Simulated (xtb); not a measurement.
# CH3ClOSSi (SMILES S[SiH]1OC1Cl): a chain of runs

We compute a structure relaxation (GFN2-xTB), then the harmonic vibrations, then vibrational wavenumbers (GFN2-xTB) of CH3ClOSSi. 

Program for the calculation: xtb 6.7.1 later snapshot.

## Step 1: The structure to begin with

CH3ClOSSi: 8 atoms, total charge 0, spin state singlet. SMILES: `S[SiH]1OC1Cl`. Geometry: relaxed at GFN2-xTB. This is one conformer, not always the lowest. The run starts from this shape.

Bond lengths: S1–Si2 2.124 Å, Si2–O3 1.651 Å, Si2–C4 1.854 Å, O3–C4 1.445 Å, C4–Cl5 1.743 Å, S1–H6 1.327 Å, Si2–H7 1.437 Å, C4–H8 1.082 Å. Some angles: S1–Si2–O3 113.4°, S1–Si2–C4 121.8°, O3–Si2–C4 48.2°, Si2–O3–C4 73.3°, Si2–C4–O3 58.5°, Si2–C4–Cl5 121.0°, O3–C4–Cl5 112.9°, S1–Si2–H7 117.8°, O3–Si2–H7 116.7°, C4–Si2–H7 118.5°.

## Step 2: A geometry optimisation at GFN2-xTB (run 1)

struc.tmol

```
$coord
     -3.057350102510     -0.334311448708      3.331209212490  s
     -0.787486670654      1.190603047559      0.393233109273  si
      2.122370307828      0.066537256848      0.368402107996  o
      0.902778861517     -0.859938770272     -1.891332391832  c
      2.199584517281      0.384067937569     -4.652335643477  cl
     -1.161425676195     -1.368105022445      4.604714545137  h
     -1.081244596727      3.824975751594     -0.198931469139  h
      0.862754462198     -2.903847649406     -1.954940573187  h
$end
```

The run is started by

```console
xtb -o vtight --chrg 0 --gfn 2 -- struc.tmol > struc.out
```

Standard output:

```text
* xtb version 6.7.1
[...]
          :  # basis functions                  41          :
[...]
          :  # electrons                        30          :
[...]
          :  Hamiltonian                  GFN2-xTB          :
[...]
          :  net charge                          0          :
          :  unpaired electrons                  0          :
[...]
   *** convergence criteria satisfied after 14 iterations ***
[...]
   *** GEOMETRY OPTIMIZATION CONVERGED AFTER 3 ITERATIONS ***
[...]
   *** convergence criteria satisfied after 3 iterations ***
[...]
         ::                     SUMMARY                     ::
         :::::::::::::::::::::::::::::::::::::::::::::::::::::
         :: total energy             -17.270183092995 Eh    ::
         :: gradient norm              0.000150857934 Eh/a0 ::
         :: HOMO-LUMO gap              3.917570155619 eV    ::
         ::.................................................::
         :: SCC energy               -17.356676832741 Eh    ::
         :: -> isotropic ES            0.048909908977 Eh    ::
         :: -> anisotropic ES         -0.004025743876 Eh    ::
         :: -> anisotropic XC          0.000688985757 Eh    ::
         :: -> dispersion             -0.005898091022 Eh    ::
         :: repulsion energy           0.086493739746 Eh    ::
         :: add. restraining           0.000000000000 Eh    ::
         :: total charge              -0.000000000000 e     ::
         :::::::::::::::::::::::::::::::::::::::::::::::::::::
[...]
        15        2.0000           -0.3960542             -10.7772 (HOMO)
        16                         -0.2520861              -6.8596 (LUMO)
[...]
     #   Z          covCN         q      C6AA      α(0)
     1  16          1.800    -0.303   154.168    20.899
     2  14          3.490     0.552    99.686    19.344
     3   8          1.621    -0.385    20.581     6.123
     4   6          3.542     0.078    20.302     6.601
     5  17          0.935    -0.189   105.097    15.684
     6   1          0.923     0.192     1.140     1.670
     7   1          0.924    -0.002     3.101     2.754
     8   1          0.925     0.057     2.229     2.335
[...]
     #   Z sym  total        # sym  WBO       # sym  WBO       # sym  WBO
 ---------------------------------------------------------------------------
     1  16      2.155 --     2      1.040     6      0.939
     2  14      3.842 --     3      1.095     1      1.040     7      0.846
                             4      0.805
     3   8      2.193 --     2      1.095     4      0.968
     4   6      3.815 --     8      0.975     5      0.974     3      0.968
                             2      0.805
     5  17      1.058 --     4      0.974
     6   1      0.963 --     1      0.939
     7   1      1.000 --     2      0.846
     8   1      0.997 --     4      0.975
 ---------------------------------------------------------------------------
[...]
molecular dipole:
                 x           y           z       tot (Debye)
 q only:       -0.842       0.155       0.571
   full:       -0.297       0.148       0.374       1.271
molecular quadrupole (traceless):
[...]
          | TOTAL ENERGY              -17.270183092995 Eh   |
          | GRADIENT NORM               0.000150857934 Eh/α |
          | HOMO-LUMO GAP               3.917570155619 eV   |
           -------------------------------------------------
[...]
```

Standard error:

```text
normal termination of xtb
```

Wall time 0.042 s (1 thread of Arm Neoverse V2, shared host).

Steps, from the record of the run:

```tsv
step	energy from the first frame kept (eV)
0	0.0000
1	0.0000
2	0.0000
```

After the run. Bond lengths: S1–Si2 2.124 Å, Si2–O3 1.651 Å, Si2–C4 1.854 Å, O3–C4 1.445 Å, C4–Cl5 1.744 Å, S1–H6 1.326 Å, Si2–H7 1.437 Å, C4–H8 1.082 Å. Some angles: S1–Si2–O3 113.3°, S1–Si2–C4 121.7°, O3–Si2–C4 48.3°, Si2–O3–C4 73.2°, Si2–C4–O3 58.5°, Si2–C4–Cl5 121.0°, O3–C4–Cl5 113.0°, S1–Si2–H7 117.8°, O3–Si2–H7 116.7°, C4–Si2–H7 118.7°.

## Step 3: Vibrational wavenumbers at GFN2-xTB (run 2)

coord

```
$coord
     -3.057520177861     -0.334103578834      3.329073821969  s
     -0.786126067844      1.193135280566      0.392968547616  si
      2.123693116116      0.069050592594      0.369328073797  o
      0.902741066995     -0.860486790848     -1.888384419077  c
      2.194123208780      0.381308937427     -4.654206472341  cl
     -1.161935902249     -1.371487632208      4.596721003630  h
     -1.080186350097      3.826997758547     -0.196266955304  h
      0.865192208899     -2.904414567244     -1.949195805768  h
$end
```

The run is started by

```console
xtb --hess --gfn 2 --chrg 0 --parallel 1 -- coord | tee xtb.out
```

Standard output:

```text
* xtb version 6.7.1
[...]
          :  # basis functions                  41          :
[...]
          :  # electrons                        30          :
[...]
          :  Hamiltonian                  GFN2-xTB          :
[...]
          :  net charge                          0          :
          :  unpaired electrons                  0          :
[...]
   *** convergence criteria satisfied after 14 iterations ***
[...]
         ::                     SUMMARY                     ::
         :::::::::::::::::::::::::::::::::::::::::::::::::::::
         :: total energy             -17.270183091310 Eh    ::
         :: gradient norm              0.000154609171 Eh/a0 ::
         :: HOMO-LUMO gap              3.917573234469 eV    ::
         ::.................................................::
         :: SCC energy               -17.356677632043 Eh    ::
         :: -> isotropic ES            0.048911730617 Eh    ::
         :: -> anisotropic ES         -0.004026595710 Eh    ::
         :: -> anisotropic XC          0.000689586508 Eh    ::
         :: -> dispersion             -0.005898083880 Eh    ::
         :: repulsion energy           0.086494540733 Eh    ::
         :: add. restraining           0.000000000000 Eh    ::
         :: total charge               0.000000000000 e     ::
         :::::::::::::::::::::::::::::::::::::::::::::::::::::
[...]
        15        2.0000           -0.3960526             -10.7771 (HOMO)
        16                         -0.2520849              -6.8596 (LUMO)
[...]
     #   Z          covCN         q      C6AA      α(0)
     1  16          1.800    -0.303   154.168    20.899
     2  14          3.490     0.552    99.686    19.344
     3   8          1.621    -0.385    20.580     6.123
     4   6          3.542     0.078    20.302     6.601
     5  17          0.935    -0.189   105.097    15.684
     6   1          0.923     0.192     1.140     1.670
     7   1          0.924    -0.002     3.100     2.754
     8   1          0.925     0.057     2.229     2.335
[...]
molecular dipole:
                 x           y           z       tot (Debye)
Molecule has no symmetry elements
It seems to be the C1 point group
 q only:       -0.842       0.155       0.571
[...]
 projected vibrational frequencies (cm⁻¹)
eigval :       -0.00    -0.00    -0.00    -0.00     0.00     0.00
eigval :       95.05   128.16   140.06   204.34   365.17   473.09
eigval :      522.24   623.06   646.35   719.31   728.70   818.35
eigval :      983.93  1087.56  1206.35  2455.54  2488.61  3012.60
 reduced masses (amu)
    1:      6.15    2:      9.34    3:     19.58    4:     15.30    5:     17.03    6:     14.51
    7:     10.78    8:      3.24    9:      1.38   10:      7.95   11:      9.25   12:      1.48
   13:      4.59   14:      1.22   15:      4.48   16:      1.20   17:      3.90   18:      4.13
[...]
          | TOTAL ENERGY              -17.270183091610 Eh   |
          | TOTAL ENTHALPY            -17.224279902903 Eh   |
          | TOTAL FREE ENERGY         -17.264055665122 Eh   |
          | GRADIENT NORM               0.000154004468 Eh/α |
[...]
```

Standard error:

```text
normal termination of xtb
```

Wall time 0.24 s (1 thread of Arm Neoverse V2, shared host).

## Step 4: Vibrational wavenumbers at GFN2-xTB (intensities PTB) (run 3)

struc.tmol

```
$coord
     -3.057520177861     -0.334103578834      3.329073821969  s
     -0.786126067844      1.193135280566      0.392968547616  si
      2.123693116116      0.069050592594      0.369328073797  o
      0.902741066995     -0.860486790848     -1.888384419077  c
      2.194123208780      0.381308937427     -4.654206472341  cl
     -1.161935902249     -1.371487632208      4.596721003630  h
     -1.080186350097      3.826997758547     -0.196266955304  h
      0.865192208899     -2.904414567244     -1.949195805768  h
$end
```

The run is started by

```console
xtb struc.tmol --ptb --raman --hess -c 0 -P 1 > xtb.out 2> xtb.err
```

Standard output:

```text
* xtb version 6.7.1
[...]
          :  # basis functions                  41          :
[...]
          :  # electrons                        30          :
[...]
          :  Hamiltonian                  GFN2-xTB          :
[...]
          :  net charge                          0          :
          :  unpaired electrons                  0          :
[...]
   *** convergence criteria satisfied after 14 iterations ***
[...]
         ::                     SUMMARY                     ::
         :::::::::::::::::::::::::::::::::::::::::::::::::::::
         :: total energy             -17.270183091310 Eh    ::
         :: gradient norm              0.000154609171 Eh/a0 ::
         :: HOMO-LUMO gap              3.917573234469 eV    ::
         ::.................................................::
         :: SCC energy               -17.356677632043 Eh    ::
         :: -> isotropic ES            0.048911730617 Eh    ::
         :: -> anisotropic ES         -0.004026595710 Eh    ::
         :: -> anisotropic XC          0.000689586508 Eh    ::
         :: -> dispersion             -0.005898083880 Eh    ::
         :: repulsion energy           0.086494540733 Eh    ::
         :: add. restraining           0.000000000000 Eh    ::
         :: total charge               0.000000000000 e     ::
         :::::::::::::::::::::::::::::::::::::::::::::::::::::
[...]
        15        2.0000           -0.3960526             -10.7771 (HOMO)
        16                         -0.2520849              -6.8596 (LUMO)
[...]
     #   Z          covCN         q      C6AA      α(0)
     1  16          1.800    -0.303   154.168    20.899
     2  14          3.490     0.552    99.686    19.344
     3   8          1.621    -0.385    20.580     6.123
     4   6          3.542     0.078    20.302     6.601
     5  17          0.935    -0.189   105.097    15.684
     6   1          0.923     0.192     1.140     1.670
     7   1          0.924    -0.002     3.100     2.754
     8   1          0.925     0.057     2.229     2.335
[...]
molecular dipole:
                 x           y           z       tot (Debye)
 q only:       -0.842       0.155       0.571
   full:       -0.297       0.148       0.374       1.271
molecular quadrupole (traceless):
[...]
 projected vibrational frequencies (cm⁻¹)
eigval :       -0.00    -0.00    -0.00    -0.00     0.00     0.00
eigval :       95.05   128.16   140.06   204.34   365.17   473.09
eigval :      522.24   623.06   646.35   719.31   728.70   818.35
eigval :      983.93  1087.56  1206.35  2455.54  2488.61  3012.60
 reduced masses (amu)
    1:      6.15    2:      9.34    3:     19.58    4:     15.30    5:     17.03    6:     14.51
    7:     10.78    8:      3.24    9:      1.38   10:      7.95   11:      9.25   12:      1.48
   13:      4.59   14:      1.22   15:      4.48   16:      1.20   17:      3.90   18:      4.13
[...]
          | TOTAL ENERGY              -17.270183091610 Eh   |
          | TOTAL ENTHALPY            -17.224279902903 Eh   |
          | TOTAL FREE ENERGY         -17.264055665122 Eh   |
          | GRADIENT NORM               0.000154004468 Eh/α |
[...]
```

Standard error:

```text
normal termination of xtb
```

Wall time 1.4 s (1 thread of Arm Neoverse V2, shared host).

## Step 5: Results

| quantity | value |
| --- | --- |
| run 1, GFN2-xTB: total energy at the end | -17.27018 Eh |
| run 1, GFN2-xTB: dipole moment | 1.27 D |
| run 1, GFN2-xTB: HOMO energy | -10.78 eV |
| run 1, GFN2-xTB: LUMO energy | -6.86 eV |
| run 1, GFN2-xTB: HOMO–LUMO gap | 3.92 eV |
| run 1, GFN2-xTB: dispersion energy | -15.49 kJ/mol |
| run 1, GFN2-xTB: mean polarisability (D4 model) | 75.4 bohr³ |
| run 2, GFN2-xTB: lowest harmonic wavenumber | 95 cm⁻¹ |
| run 2, GFN2-xTB: highest harmonic wavenumber | 3013 cm⁻¹ |
| run 2, GFN2-xTB: zero-point energy | 99.9 kJ/mol |

The optimisation (run 1, GFN2-xTB) took 3 steps and changed the energy by -0.000 eV. Mulliken charges (run 1, GFN2-xTB) run from -0.39 on O3 to +0.55 on Si2. All 18 modes (run 2, GFN2-xTB) are real, so the shape is a minimum at this level. Mulliken charges (run 2, GFN2-xTB) run from -0.39 on O3 to +0.55 on Si2. All 18 modes (run 3, GFN2-xTB) are real, so the shape is a minimum at this level. Mulliken charges (run 3, GFN2-xTB) run from -0.39 on O3 to +0.55 on Si2.
